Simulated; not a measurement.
# GeH4N (charge -1): active-space calculation, by script

Aim: an active-space calculation, for GeH4N (charge -1), run from a script. SMILES: [NH2][GeH2-].

All numbers are computed with an electronic-structure code through its Python package. The levels of theory stand in the script.

## 1. Starting point

Bond lengths: N1–Ge2 1.864 Å, N1–H3 1.044 Å, N1–H4 1.044 Å, Ge2–H5 1.550 Å, Ge2–H6 1.550 Å. Angles: N1–Ge2–H5 109.4°, N1–Ge2–H6 109.4°, H5–Ge2–H6 109.5°, Ge2–N1–H3 106.7°, Ge2–N1–H4 106.7°, H3–N1–H4 106.7°.

The script holds or builds the structure itself.

## 2. Script

File cas_geh4n.py:

```python
# -*- coding: utf-8 -*-
"""Static correlation in GeH4N(-): natural occupations of an active space."""

import logging
import sys
import warnings

import dft as az

logging.basicConfig(stream=sys.stdout, format="%(levelname)s %(message)s")
logger = logging.getLogger("geh4n")
logger.setLevel(logging.INFO)

GEOMETRY = """
N    -1.02160   -0.16590    0.27240
Ge    0.81150    0.12260    0.45170
H    -1.47590    0.77440    0.28380
H    -1.17110   -0.56070   -0.68290
H     1.55840   -1.23220    0.35590
H     1.29880    1.06200   -0.68090
"""

warnings.simplefilter("ignore", az.DeckWarning)

geh4n = az.Crystal.molecule()
for line in GEOMETRY.strip().splitlines():
    symbol, *xyz = line.split()
    geh4n = geh4n.atom(symbol, [float(v) for v in xyz])

setup = (
    geh4n.calculation()
    .basis(gaussian="def2-SVP")
    .charge(-1)  # electrons removed from the neutral system
    .correlation(active_electrons=6, active_orbitals=7)  # correlation on top of the mean field
)
for method in [None, "sc_nevpt2", "fic_mrcisd_q"]:
    r = (setup if method is None else setup.correlation(method)).run().report
    space = r["configurations"]
    state = space["states"][0]
    print(method or "casscf", f"total {r['free_energy_ev'] / 27.211386246:.6f} Ha, active-space state {state['energy']['hartree']:.6f} Ha, mean field {r['reference_energy_ev'] / 27.211386246:.6f} Ha")
    print("  determinants", state["n_determinants"], " natural occupations", [round(n, 3) for n in space["natural_occupations"]])
print("effectively unpaired electrons, sum of min(n, 2 - n):", round(sum(min(n, 2 - n) for n in space["natural_occupations"]), 3))
```

## 3. The calls as engine input

The engine receives this input (first run):

```yaml
crystal:
  periodic: [false, false, false]
  atoms:
    - { symbol: "N", position_ang: [-1.0216, -0.1659, 0.2724] }
    - { symbol: Ge, position_ang: [0.8115, 0.1226, 0.4517] }
    - { symbol: H, position_ang: [-1.4759, 0.7744, 0.2838] }
    - { symbol: H, position_ang: [-1.1711, -0.5607, -0.6829] }
    - { symbol: H, position_ang: [1.5584, -1.2322, 0.3559] }
    - { symbol: H, position_ang: [1.2988, 1.062, -0.6809] }
basis:
  gaussian:
    orbitals: def2-SVP
total_charge: -1.0
correlation:
  active_space:
    window:
      electrons: 6
      orbitals: 7
```

## 4. Launch

Command:

```
python cas_geh4n.py
```

Standard output:

```text
casscf total -2131.864749 Ha, active-space state -2131.864749 Ha, mean field -2131.780272 Ha
  determinants 1225  natural occupations [1.976, 1.974, 1.971, 0.026, 0.025, 0.023, 0.005]
sc_nevpt2 total -2132.191470 Ha, active-space state -2131.864743 Ha, mean field -2131.780272 Ha
  determinants 1225  natural occupations [1.976, 1.974, 1.971, 0.026, 0.025, 0.023, 0.005]
fic_mrcisd_q total -2132.224025 Ha, active-space state -2131.864743 Ha, mean field -2131.780272 Ha
  determinants 1225  natural occupations [1.976, 1.974, 1.971, 0.026, 0.025, 0.023, 0.005]
effectively unpaired electrons, sum of min(n, 2 - n): 0.158
```

Run time: 21 s. Hardware: 1 thread of INTEL XEON PLATINUM 8581C at 2.10GHz (Emerald Rapids), shared host; peak memory 0.31 GiB.

## 5. Inputs of later runs

The engine's inputs for the other runs:

Run 2, against run 1:

```diff
@@ -14,0 +15 @@
+  method: sc_nevpt2
```

Run 3, against run 1:

```diff
@@ -14,0 +15 @@
+  method: fic_mrcisd_q
```

## 6. What each run gave

From the records of these 3 runs:

```
run        method  energy (eV)  SCF cycles  CPU time (s)
  1       not set  -58010.9951          11           5.9
  2     sc_nevpt2  -58019.8856          11           6.5
  3  fic_mrcisd_q  -58020.7715          11           7.8
```

## 7. What came out

```
           quantity                                            value
natural occupations  1.976, 1.974, 1.971, 0.026, 0.025, 0.023, 0.005
      runs compared                                                3
```

What this shows: The natural occupations stay near whole numbers, so one determinant describes the state well. All 3 runs converged. The geometry is a force-field or estimated start, not a minimum of this method, and the basis set is short of its limit. The active space starts as a window about the frontier orbitals and is then optimised, not chosen by chemistry. Anions want diffuse functions, which this basis lacks.
